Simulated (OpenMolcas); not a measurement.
**triplet C2H7NSi: levels of theory compared**

Wanted: a comparison of 5 runs (UHF/STO-3G, UBLYP/cc-pVDZ, UPBE0/cc-pVDZ, USVWN5/cc-pVDZ, UTPSS/cc-pVDZ) of triplet C2H7NSi. 

The results are computed with OpenMolcas 26.06.

## (1) The molecule

The species is C2H7NSi (11 atoms), meant as a triplet with charge 0. SMILES of the parent species: `C=NC[SiH3]`. The coordinates come from a PBE0-D4/def2-TZVP relaxation. That shape belongs to the parent species and isn't relaxed for this state.

Bond lengths: C1–N2 1.259 Å, N2–C3 1.436 Å, C3–Si4 1.892 Å, C1–H5 1.089 Å, C1–H6 1.099 Å, C3–H7 1.095 Å, C3–H8 1.102 Å, Si4–H9 1.487 Å, Si4–H10 1.484 Å, Si4–H11 1.488 Å. Some angles: C1–N2–C3 118.6°, N2–C3–Si4 109.5°, N2–C1–H5 119.2°, N2–C1–H6 123.3°, N2–C3–H7 109.0°, N2–C3–H8 113.6°, Si4–C3–H7 106.9°, Si4–C3–H8 109.5°, C3–Si4–H9 109.5°, C3–Si4–H10 110.5°.

## (2) A single-point energy at UHF/STO-3G (run 1)

The input, test.input:

```
>>> EXPORT MOLCAS_PRINT=2
&GATEWAY
BasLib=$CurrDir
Coord
11
angstrom
C       -0.639400       1.869300       0.363900
N       -0.998600       0.713100       0.018000
C       -0.299000      -0.417000       0.562600
Si       0.706300      -1.257400      -0.802700
H       -1.145900       2.733500      -0.063200
H        0.166900       2.059000       1.086600
H       -1.029900      -1.151400       0.917900
H        0.365200      -0.161700       1.404500
H        1.729600      -0.311300      -1.319900
H       -0.179800      -1.683000      -1.914500
H        1.389900      -2.450100      -0.232400
Basis=STO-3G
Group=NoSym
&SEWARD
&SCF
UHF
Spin=3
Thresholds=1e-10 1e-07 1e-07 1e-05
PrOrbitals=0
```

The basis set STO-3G is read from a file made from the Basis Set Exchange's data (not shown).

On the command line:

```bash
$ export MOLCAS_MEM=1860
$ pymolcas test.input > test.log
```

Standard output:

```text
--- Start Module: gateway ---
[...]
--- Stop Module: gateway /rc=_RC_ALL_IS_WELL_ ---
--- Start Module: seward ---
[...]
      Basis functions           31
--- Stop Module: seward /rc=_RC_ALL_IS_WELL_ ---
--- Start Module: scf ---
[...]
       Convergence after  24 Iterations
[...]
::    Total SCF energy                               -418.0473084037
[...]
      Total spin, S                                     1.0024811045
[...]
      Total electronic charge=   40.000000
      Total            charge=   -0.000000
[...]
      Dipole Moment (debye):
      Origin of the operator (angstrom)=   -0.0572   -0.1196   -0.1535
                   X=  5.8174E-01               Y= -1.1514E+00               Z=  1.7897E-01           Total=  1.3023E+00
      Quadrupole Moment (debye*angstrom):
[...]
--- Stop Module: scf /rc=_RC_ALL_IS_WELL_ ---
[...]
```

Wall time 2.1 s (1 thread of Intel Xeon Platinum 8375C at 2.90GHz (Ice Lake), shared host); peak memory 0.37 GiB.

## (3) The energy at UBLYP/cc-pVDZ (run 2)

The input, input.xyz:

```xyz
11

C     -0.639400     1.869300     0.363900
N     -0.998600     0.713100     0.018000
C     -0.299000    -0.417000     0.562600
Si     0.706300    -1.257400    -0.802700
H     -1.145900     2.733500    -0.063200
H      0.166900     2.059000     1.086600
H     -1.029900    -1.151400     0.917900
H      0.365200    -0.161700     1.404500
H      1.729600    -0.311300    -1.319900
H     -0.179800    -1.683000    -1.914500
H      1.389900    -2.450100    -0.232400
```

The input, calc.input:

```
* C2H7NSi Kohn-Sham DFT
>>> EXPORT MOLCAS_PRINT=2
&GATEWAY
BasLib = $CurrDir
Coord = input.xyz
Basis = cc-pVDZ
Group = NoSym
&SEWARD
GridInput
Grid=UltraFine
End of Grid
&SCF
UHF
Spin = 3
KSDFT = BLYP
Thresholds = 1e-10 1e-07 1e-07 1e-05
PrOrbitals = 1 1
```

The basis set cc-pVDZ is read from a file made from the Basis Set Exchange's data (not shown).

On the command line:

```bash
$ export MOLCAS_MEM=1860
$ pymolcas calc.input > calc.log
```

Standard output:

```text
--- Start Module: gateway ---
[...]
--- Stop Module: gateway /rc=_RC_ALL_IS_WELL_ ---
--- Start Module: seward ---
[...]
      Basis functions           95
--- Stop Module: seward /rc=_RC_ALL_IS_WELL_ ---
[...]
--- Start Module: scf ---
[...]
       Convergence after  27 Iterations
[...]
::    Total KS-DFT energy                            -424.3930020221
[...]
      Total spin, S                                     1.0011660246
[...]
      Total electronic charge=   40.000000
      Total            charge=   -0.000000
[...]
      Dipole Moment (debye):
      Origin of the operator (angstrom)=   -0.0572   -0.1196   -0.1535
                   X=  1.4826E-01               Y= -4.6967E-01               Z=  8.6362E-01           Total=  9.9419E-01
      Quadrupole Moment (debye*angstrom):
[...]
--- Stop Module: scf /rc=_RC_ALL_IS_WELL_ ---
[...]
```

It took 95 s on 1 thread of Intel Xeon Platinum 8375C at 2.90GHz (Ice Lake), shared host; peak memory 0.53 GiB.

## (4) The energy at UPBE0/cc-pVDZ (run 3)

input.xyz is that of step 3.

The input, test.input:

```
&GATEWAY
BasLib=$CurrDir
Coord=input.xyz
Basis=cc-pVDZ
Group=NoSym
&SEWARD
GridInput
Grid=UltraFine
End of Grid
&SCF
UHF
Spin=3
KSDFT=PBE0
Thresholds=1e-10 1e-07 1e-07 1e-05
PrOrbitals=1 2
```

The basis set cc-pVDZ is read from a file made from the Basis Set Exchange's data (not shown).

On the command line:

```bash
$ export MOLCAS_MEM=1860
$ pymolcas test.input > test.log
```

Standard output:

```text
--- Start Module: gateway ---
[...]
--- Stop Module: gateway /rc=_RC_ALL_IS_WELL_ ---
--- Start Module: seward ---
[...]
      Basis functions           95
--- Stop Module: seward /rc=_RC_ALL_IS_WELL_ ---
[...]
--- Start Module: scf ---
[...]
       Convergence after  24 Iterations
[...]
::    Total KS-DFT energy                            -424.1882148355
[...]
      Total spin, S                                     1.0020357523
[...]
      Total electronic charge=   40.000000
      Total            charge=   -0.000000
[...]
      Dipole Moment (debye):
      Origin of the operator (angstrom)=   -0.0572   -0.1196   -0.1535
                   X=  2.4134E-01               Y= -6.6445E-01               Z=  7.9421E-01           Total=  1.0633E+00
      Quadrupole Moment (debye*angstrom):
[...]
--- Stop Module: scf /rc=_RC_ALL_IS_WELL_ ---
[...]
```

Run time: 86 s. Hardware: 1 thread of Intel Xeon Platinum 8375C at 2.90GHz (Ice Lake), shared host; peak memory 0.53 GiB.

Run 4 isn't shown in full; the table further down has it.

## (5) A single-point energy at UTPSS/cc-pVDZ (run 5)

The input, run.inp:

```
* C2H7NSi Kohn-Sham DFT

&GATEWAY
 BasLib
 $CurrDir
 Coord
 11
 angstrom
 C       -0.639400       1.869300       0.363900
 N       -0.998600       0.713100       0.018000
 C       -0.299000      -0.417000       0.562600
 Si       0.706300      -1.257400      -0.802700
 H       -1.145900       2.733500      -0.063200
 H        0.166900       2.059000       1.086600
 H       -1.029900      -1.151400       0.917900
 H        0.365200      -0.161700       1.404500
 H        1.729600      -0.311300      -1.319900
 H       -0.179800      -1.683000      -1.914500
 H        1.389900      -2.450100      -0.232400
 Basis
 cc-pVDZ
 Group
 NoSym

&SEWARD
 GridInput
 Grid=UltraFine
 End of Grid

&SCF
 UHF
 Spin
 3
 KSDFT
 2
 1.0 MGGA_X_TPSS
 1.0 MGGA_C_TPSS
 Thresholds
 1e-10 1e-07 1e-07 1e-05
 PrOrbitals
 1
```

The basis set cc-pVDZ is read from a file made from the Basis Set Exchange's data (not shown).

On the command line:

```bash
$ export MOLCAS_MEM=1860
$ pymolcas run.inp > run.log
```

Standard output:

```text
--- Start Module: gateway ---
[...]
--- Stop Module: gateway /rc=_RC_ALL_IS_WELL_ ---
--- Start Module: seward ---
[...]
      Basis functions           95
--- Stop Module: seward /rc=_RC_ALL_IS_WELL_ ---
[...]
--- Start Module: scf ---
[...]
       Convergence after  25 Iterations
[...]
::    Total KS-DFT energy                            -424.5288011393
[...]
      Total spin, S                                     1.0016047647
[...]
      Total electronic charge=   40.000000
      Total            charge=   -0.000000
[...]
      Dipole Moment (debye):
      Origin of the operator (angstrom)=   -0.0572   -0.1196   -0.1535
                   X=  1.8646E-01               Y= -5.4317E-01               Z=  8.4363E-01           Total=  1.0205E+00
      Quadrupole Moment (debye*angstrom):
[...]
--- Stop Module: scf /rc=_RC_ALL_IS_WELL_ ---
[...]
```

Run time: 2.5 min. Hardware: 1 thread of Intel Xeon Platinum 8375C at 2.90GHz (Ice Lake), shared host; peak memory 0.53 GiB.

## (6) The series

```csv
run,level,integration grid,energy (Eh),dipole moment (D),HOMO energy (eV),⟨S²⟩,wall time
1,UHF/STO-3G,–,-418.047308,1.30,-4.56,2.007,2.1 s
2,UBLYP/cc-pVDZ,UltraFine,-424.393002,0.99,-1.51,2.003,95 s
3,UPBE0/cc-pVDZ,UltraFine,-424.188215,1.06,-3.02,2.006,86 s
4,USVWN5/cc-pVDZ,UltraFine,-422.087934,1.05,-1.74,2.003,59 s
5,UTPSS/cc-pVDZ,UltraFine,-424.528801,1.02,-1.77,2.005,2.5 min
```

## (7) Results

| quantity | value |
| --- | --- |
| run 5: total energy | -424.52880 Eh |
| run 5: dipole moment | 1.02 D |
| run 5: HOMO energy (highest over α and β) | -1.77 eV |
| run 5: ⟨S²⟩ | 2.005 |

In words: The dipole moment (its size) runs from 0.99 D (UBLYP/cc-pVDZ) to 1.30 D (UHF/STO-3G). The two ends differ in method and basis. Totals of different functionals can't be ranked against each other. In run 1 the basis is minimal, so the values are rough. All runs together took 6.5 min, the longest 2.5 min.
